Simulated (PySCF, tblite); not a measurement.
# C₅H₉B₂NO: geometry, infrared bands and NMR shifts

Wanted: the infrared bands and NMR shifts of C₅H₉B₂NO (`CBOBn1cccc1`), by calculation.

Computed with tblite 0.8.0 and PySCF 2.14.0, with density-fitted response routines of our own, on a single molecule in the gas phase. Atoms count from 0, in the outputs and in this text.

## (1) Starting geometry

18 atoms, charge 0, multiplicity 1; geometry from: force field or distance geometry start.

Bonds of the start (Å): C0–B1 1.58, B1–O2 1.48, O2–B3 1.45, B3–N4 1.52, N4–C5 1.34, C5–C6 1.39, C6–C7 1.37, C7–C8 1.39, C8–N4 1.35, C0–H9 1.12, C0–H10 1.11, C0–H11 1.10, B1–H12 1.20, B3–H13 1.19, C5–H14 1.08, C6–H15 1.09, C7–H16 1.08, C8–H17 1.09.

## (2) Relaxing the molecule with GFN2-xTB

The job: settings as JSON, then the geometry in Å.

```
{"job": {"kind": "relax", "xc": "GFN2-xTB", "basis": "xTB"}, "charge": 0, "multiplicity": 1}
C     -2.535800     0.655600    -0.445300
B     -2.390600    -0.821900     0.090400
O     -1.254400    -1.665900    -0.331000
B     -0.227800    -1.498300     0.680800
N      0.904600    -0.501800     0.505600
C      1.895800    -0.255000     1.367600
C      2.741700     0.716900     0.854800
C      2.237500     1.070200    -0.372100
C      1.105600     0.294700    -0.567700
H     -3.496900     1.092600    -0.062900
H     -2.563200     0.644700    -1.555300
H     -1.697800     1.274800    -0.091500
H     -3.238500    -1.289800     0.791400
H     -0.227100    -2.211800     1.636500
H      2.012700    -0.738300     2.329800
H      3.623500     1.118600     1.343700
H      2.640600     1.801200    -1.056500
H      0.461300     0.319600    -1.443300
```

The run is started by

```console
OMP_NUM_THREADS=1 python probes_run.py task.json out
```

The driver reads the jobs from task.json and runs them one after another.

Output:

```text
step      E/eV     max force
  0    -674.93256    3.981
  1    -675.40068    2.678
  2    -675.57069    1.277
  3    -675.66965    1.158
  4    -675.72522    0.622
  5    -675.75410    0.546
  6    -675.78629    0.551
  7    -675.82017    0.572
  8    -675.84220    0.429
  9    -675.86000    0.281
 10    -675.87294    0.359
 11    -675.88538    0.332
 12    -675.89740    0.275
 13    -675.91236    0.358
 14    -675.93355    0.426
 15    -675.96010    0.597
 16    -675.98643    0.530
 17    -676.01039    0.404
 18    -676.03083    0.427
 19    -676.05147    0.433
 20    -676.07232    0.354
 21    -676.09161    0.327
 22    -676.10474    0.335
 23    -676.11219    0.365
 24    -676.12110    0.405
 25    -676.12945    0.275
 26    -676.14696    0.261
 27    -676.15633    0.277
 28    -676.17298    0.286
 29    -676.18898    0.269
 30    -676.20833    0.279
 31    -676.22542    0.309
 32    -676.23975    0.307
 33    -676.24608    0.574
 34    -676.26738    0.354
 35    -676.28409    0.328
 36    -676.30346    0.453
 37    -676.32760    0.421
 38    -676.36328    0.465
 39    -676.39695    0.426
 40    -676.41891    0.426
 41    -676.43725    0.520
 42    -676.45916    0.392
 43    -676.48966    0.303
 44    -676.50476    0.256
 45    -676.51259    0.202
 46    -676.51785    0.161
 47    -676.52320    0.137
 48    -676.52908    0.136
 49    -676.53307    0.113
 50    -676.53607    0.112
 51    -676.53815    0.131
 52    -676.54001    0.139
 53    -676.54229    0.127
 54    -676.54668    0.159
 55    -676.55123    0.178
 56    -676.55793    0.185
 57    -676.56447    0.173
 58    -676.57049    0.186
 59    -676.57632    0.161
 60    -676.58317    0.160
 61    -676.58972    0.158
 62    -676.59426    0.129
 63    -676.59699    0.095
 64    -676.59915    0.082
 65    -676.60140    0.104
 66    -676.60324    0.109
 67    -676.60501    0.119
 68    -676.60659    0.088
 69    -676.60925    0.090
 70    -676.61046    0.107
 71    -676.61222    0.076
 72    -676.61340    0.094
 73    -676.61478    0.075
 74    -676.61601    0.088
 75    -676.61692    0.071
 76    -676.61759    0.060
 77    -676.61852    0.067
 78    -676.61965    0.073
 79    -676.62053    0.077
 80    -676.62129    0.077
 81    -676.62273    0.087
 82    -676.62473    0.103
 83    -676.62750    0.127
 84    -676.63051    0.135
 85    -676.63348    0.144
 86    -676.63661    0.149
 87    -676.64042    0.188
 88    -676.64392    0.171
 89    -676.64777    0.168
 90    -676.65088    0.115
 91    -676.65382    0.128
 92    -676.65559    0.120
 93    -676.65688    0.076
 94    -676.65759    0.058
 95    -676.65841    0.102
 96    -676.65938    0.082
 97    -676.66011    0.062
 98    -676.66039    0.031
 99    -676.66052    0.029
100    -676.66061    0.023
101    -676.66068    0.022
102    -676.66073    0.013
103    -676.66076    0.012
104    -676.66079    0.012
105    -676.66082    0.012
106    -676.66086    0.015
107    -676.66092    0.018
108    -676.66099    0.020
109    -676.66108    0.022
110    -676.66117    0.018
111    -676.66126    0.018
112    -676.66132    0.019
113    -676.66136    0.016
114    -676.66139    0.014
115    -676.66143    0.018
116    -676.66148    0.022
117    -676.66155    0.024
118    -676.66164    0.032
119    -676.66173    0.033
120    -676.66181    0.026
121    -676.66190    0.019
122    -676.66198    0.024
123    -676.66208    0.027
124    -676.66219    0.022
125    -676.66231    0.019
126    -676.66243    0.019
127    -676.66251    0.019
128    -676.66256    0.018
129    -676.66261    0.016
130    -676.66269    0.018
131    -676.66277    0.019
132    -676.66285    0.016
133    -676.66291    0.017
134    -676.66297    0.018
135    -676.66304    0.018
136    -676.66314    0.023
137    -676.66325    0.023
138    -676.66334    0.017
139    -676.66340    0.016
140    -676.66345    0.012
141    -676.66347    0.009
```

Relaxation path: (not every step is listed)

```tsv
step	energy from step 0 (eV)	largest force (eV/Å)
0	0.0000	3.9806
1	-0.4681	2.6782
2	-0.6381	1.2770
3	-0.7371	1.1575
4	-0.7927	0.6222
5	-0.8215	0.5464
6	-0.8537	0.5506
7	-0.8876	0.5723
8	-0.9096	0.4290
20	-1.1398	0.3538
32	-1.3072	0.3075
44	-1.5722	0.2560
56	-1.6254	0.1847
68	-1.6740	0.0875
80	-1.6887	0.0765
92	-1.7230	0.1204
104	-1.7282	0.0121
116	-1.7289	0.0221
128	-1.7300	0.0180
136	-1.7306	0.0230
137	-1.7307	0.0233
138	-1.7308	0.0172
139	-1.7308	0.0157
140	-1.7309	0.0124
141	-1.7309	0.0093
```

Distances of close pairs at the start and the end, largest changes first:

```tsv
bond	before (Å)	after (Å)	change (Å)
B1–O2	1.477	1.304	-0.173
O2–B3	1.451	1.305	-0.146
B3–N4	1.519	1.447	-0.072
C6–C7	1.373	1.418	+0.046
N4–C5	1.337	1.375	+0.038
C0–H9	1.123	1.088	-0.035
C5–C6	1.387	1.360	-0.027
C7–C8	1.386	1.360	-0.026
```

The next job starts from the end point, and lists it.

## (3) Harmonic vibrations with GFN2-xTB

The job: settings as JSON, then the geometry in Å.

```
{"job": {"kind": "ir", "xc": "GFN2-xTB", "basis": "xTB"}, "charge": 0, "multiplicity": 1}
C     -3.234658     0.571501    -0.251145
B     -2.291431    -0.704201    -0.397103
O     -1.262985    -0.873295     0.386691
B     -0.199249    -0.939408     1.140167
N      1.039033    -0.333226     0.702196
C      2.233010    -0.333408     1.383237
C      3.168901     0.338047     0.659982
C      2.534606     0.779018    -0.529384
C      1.243626     0.355108    -0.471033
H     -4.259973     0.272596    -0.044421
H     -3.263149     1.136847    -1.180524
H     -2.915238     1.243981     0.540774
H     -2.518446    -1.525132    -1.218089
H     -0.220889    -1.494269     2.178018
H      2.313987    -0.818019     2.336281
H      4.192025     0.506696     0.933345
H      2.990930     1.338665    -1.322648
H      0.441141     0.484816    -1.171301
```

Output:

```text
mode    cm-1     km/mol
  1      49.0      0.10
  2      56.8      0.02
  3      75.9      0.45
  4     124.0      1.09
  5     127.0      0.16
  6     225.2      0.49
  7     266.3      0.64
  8     376.7      2.88
  9     445.6      5.30
 10     579.1      0.16
 11     598.2      0.88
 12     654.2     10.72
 13     712.0     30.40
 14     769.3     55.55
 15     779.6     14.51
 16     788.0     20.93
 17     789.5     23.28
 18     828.3      2.39
 19     837.9      0.05
 20     844.6      0.19
 21     889.2    114.43
 22     952.2      7.16
 23     977.3     51.38
 24     988.1      3.76
 25    1066.2     22.65
 26    1083.1      0.94
 27    1094.9     12.58
 28    1110.0    147.34
 29    1195.7     17.19
 30    1217.0     36.91
 31    1298.3    325.57
 32    1340.3     12.04
 33    1379.9     29.84
 34    1414.9     76.79
 35    1473.6    302.48
 36    1490.1      2.33
 37    1492.6     21.62
 38    1570.2     35.80
 39    1584.5    608.28
 40    2514.5    203.01
 41    2572.1    140.55
 42    3021.7     28.68
 43    3034.4     26.62
 44    3043.1     32.28
 45    3149.3      5.73
 46    3155.3     12.82
 47    3162.6     65.55
 48    3171.8     31.69
```

Which atoms move in the most intense modes:

```tsv
cm⁻¹	km/mol	atoms
889	114.4	B1 27 %, H9 19 %, H12 19 %, H10 17 %
1110	147.3	H12 22 %, H17 15 %, H13 15 %, H14 10 %
1298	325.6	N4 32 %, B3 19 %, C6 17 %, C7 14 %
1415	76.8	C6 27 %, C7 26 %, N4 18 %
1474	302.5	C5 28 %, C8 28 %, C6 11 %, C7 11 %
1584	608.3	O2 52 %, B1 21 %, B3 18 %
2514	203.0	H12 92 %
2572	140.6	H13 92 %
```

## (4) NMR shieldings: PBE0/pcSseg-1

Same as in step 3 but for these lines:

```diff
@@ -1,2 +1,2 @@
-{"job": {"kind": "ir", "xc": "GFN2-xTB", "basis": "xTB"}, "charge": 0, "multiplicity": 1}
+{"job": {"kind": "nmr", "xc": "PBE0", "basis": "pcSseg-1"}, "charge": 0, "multiplicity": 1}
 C     -3.234658     0.571501    -0.251145
```

Level: GIAO PBE0/pcSseg-1 NMR shielding, non-relativistic, gas phase.

Output:

```text
coarse grid: 15336 points
cycle   1  E = -375.0779392557  dE =  1.568e+00  |g| = 7.018e-01  |ddm| = 3.788e+00
cycle   2  E = -374.9723951395  dE =  1.055e-01  |g| = 1.028e+00  |ddm| = 1.149e+00
cycle   3  E = -375.1770716068  dE = -2.047e-01  |g| = 1.345e-01  |ddm| = 6.998e-01
cycle   4  E = -375.1806466803  dE = -3.575e-03  |g| = 4.216e-02  |ddm| = 1.181e-01
cycle   5  E = -375.1810149664  dE = -3.683e-04  |g| = 1.343e-02  |ddm| = 3.618e-02
cycle   6  E = -375.1810473925  dE = -3.243e-05  |g| = 5.092e-03  |ddm| = 1.177e-02
cycle   7  E = -375.1810531384  dE = -5.746e-06  |g| = 1.064e-03  |ddm| = 4.979e-03
final grid: 149008 points
cycle   8  E = -375.2409039446  dE = -5.117e-05  |g| = 1.183e-02  |ddm| = 3.482e-02
cycle   9  E = -375.2408731897  dE =  3.075e-05  |g| = 1.764e-02  |ddm| = 1.851e-02
cycle  10  E = -375.2409335835  dE = -6.039e-05  |g| = 1.589e-03  |ddm| = 1.078e-02
cycle  11  E = -375.2409341480  dE = -5.645e-07  |g| = 3.206e-04  |ddm| = 1.454e-03
cycle  12  E = -375.2409341658  dE = -1.786e-08  |g| = 9.530e-05  |ddm| = 2.611e-04
cycle  13  E = -375.2409341677  dE = -1.887e-09  |g| = 4.371e-05  |ddm| = 1.172e-04
cycle  14  E = -375.2409341682  dE = -4.540e-10  |g| = 1.192e-05  |ddm| = 4.435e-05
converged SCF energy = -375.2409341682

GIAO shielding tensors (ppm)
atom      isotropic    diamagn.    paramagn.     s11        s22        s33       span
  0 C      175.483     254.465     -78.982    156.869    174.781    194.800     37.931
  1 B       54.966     194.711    -139.745     -2.529     61.352    106.075    108.603
  2 O       67.383     392.084    -324.700    -31.156     94.164    139.142    170.298
  3 B       78.074     199.213    -121.139     63.059     71.585     99.579     36.520
  4 N       57.452     327.015    -269.563    -32.952     13.831    191.476    224.428
  5 C       56.831     247.652    -190.821    -27.123     62.267    135.351    162.474
  6 C       67.132     258.396    -191.265    -18.888     59.313    160.970    179.858
  7 C       67.213     257.227    -190.014    -19.742     58.994    162.387    182.129
  8 C       63.305     253.553    -190.248    -22.052     68.135    143.834    165.886
  9 H       30.896      27.609       3.287     27.581     28.299     36.809      9.229
 10 H       30.892      30.940      -0.048     27.585     28.728     36.362      8.777
 11 H       31.351      33.179      -1.828     27.770     30.565     35.718      7.948
 12 H       25.925      30.515      -4.590     24.468     25.332     27.975      3.507
 13 H       26.583      30.636      -4.052     22.851     27.716     29.184      6.333
 14 H       24.672      29.602      -4.930     21.692     25.911     26.413      4.722
 15 H       25.068      30.752      -5.683     22.807     25.669     26.729      3.922
 16 H       25.048      32.508      -7.460     22.620     25.596     26.928      4.307
 17 H       24.794      35.165     -10.371     20.486     25.299     28.596      8.109
```

It took 35 s on 1 thread of Arm Neoverse V1, shared host; peak memory 0.86 GiB.

Shifts follow as δ = σ(reference) − σ, with reference shieldings (ppm) from runs at the same level and on the same kind of geometry: 1H TMS 31.72, 13C TMS 186.9, 15N NH3 267.7, 17O H2O 336.1, 11B BF3·OEt2 100.1. The references are single molecules in the gas phase, so shifts against H2O, NH3, PH3, H3PO4 or CFCl3 are not on the usual liquid scales and can be off by tens of ppm. Atoms listed in one row are averaged.

```tsv
atoms	environment	σ (ppm)	δ (ppm)	δ scaled to CDCl3
C5, C8	aromatic CH next to a ring nitrogen	60.1	126.9	121.9
C6, C7	aromatic CH	67.2	119.8	115.0
C0	methyl carbon bonded to B	175.5	11.4	9.3
H14, H17	hydrogen on an aromatic CH next to a ring nitrogen	24.73	6.98	6.69
H15, H16	hydrogen on an aromatic CH	25.06	6.66	6.38
H12	hydrogen on a boron bonded to C, O	25.92	5.79	–
H13	hydrogen on a boron bonded to N, O	26.58	5.13	–
H9, H10, H11	hydrogen on a methyl carbon bonded to B	31.05	0.67	0.74
B1	boron bonded to C, O, H	55.0	45.1	–
B3	boron bonded to N, O, H	78.1	22.0	–
O2	oxygen bonded to 2 B	67.4	268.7	–
N4	pyrrole-type ring nitrogen	57.5	210.3	–
```

The scaled column applies a straight-line fit of computed shieldings to shifts measured in CDCl3 (root-mean-square error 0.16 ppm for H, 1.9 ppm for C).

The run also stored atomic charges by several schemes (e):

```tsv
atoms	Mulliken	IAO	Hirshfeld	ESP fit
C0	-0.54	-0.60	-0.20	-0.61
B1	0.35	0.30	0.22	0.59
O2	-0.35	-0.33	-0.16	-0.33
B3	0.45	0.31	0.23	0.27
N4	-0.57	-0.17	-0.07	0.20
C5, C8	0.14	-0.10	-0.03	-0.32
C6, C7	-0.16	-0.21	-0.09	-0.18
```

Mayer bond orders: C0–B1 1.02, B1–O2 1.17, O2–B3 1.15, B3–N4 1.01, N4–C5 1.11, C5–C6 1.58, C6–C7 1.29, C7–C8 1.58, C8–N4 1.09.

Ring of atoms N4, C5, C6, C7, C8: NICS(0) -11.1, NICS(1) -10.2, NICS(1)zz -27.0 ppm (means of both faces).

## (5) What came out

```
                                                               quantity                             value
                              strongest single infrared mode (GFN2-xTB)             1584 cm⁻¹, 608 km/mol
                                           zero-point energy (GFN2-xTB)                     86.3 kcal/mol
13C shifts against TMS (PBE0/pcSseg-1, means over atoms taken as alike)            126.9, 119.8, 11.4 ppm
 1H shifts against TMS (PBE0/pcSseg-1, means over atoms taken as alike)  6.98, 6.66, 5.79, 5.13, 0.67 ppm
                            11B shifts against BF3·OEt2 (PBE0/pcSseg-1)                    45.1, 22.0 ppm
                                 17O shifts against H2O (PBE0/pcSseg-1)                         268.7 ppm
                                 15N shifts against NH3 (PBE0/pcSseg-1)                         210.3 ppm
```

In words: Relaxing lowered the energy by 1.731 eV in 141 steps; the close pair that moved most is B1–O2, from 1.477 to 1.304 Å. No mode is imaginary among the 48: a minimum at this level. The strongest single mode, at 1584 cm⁻¹, moves mainly O2. GFN2-xTB is a fitted tight-binding method: band positions and strengths are rough. Its intensities can rank the bands wrongly. At PBE0/pcSseg-1: The widest tensor belongs to N4: span 224 ppm, with a paramagnetic part of -270 ppm. NICS(1)zz of -27 ppm above the planar ring from N4 marks a diatropic (aromatic) ring current.
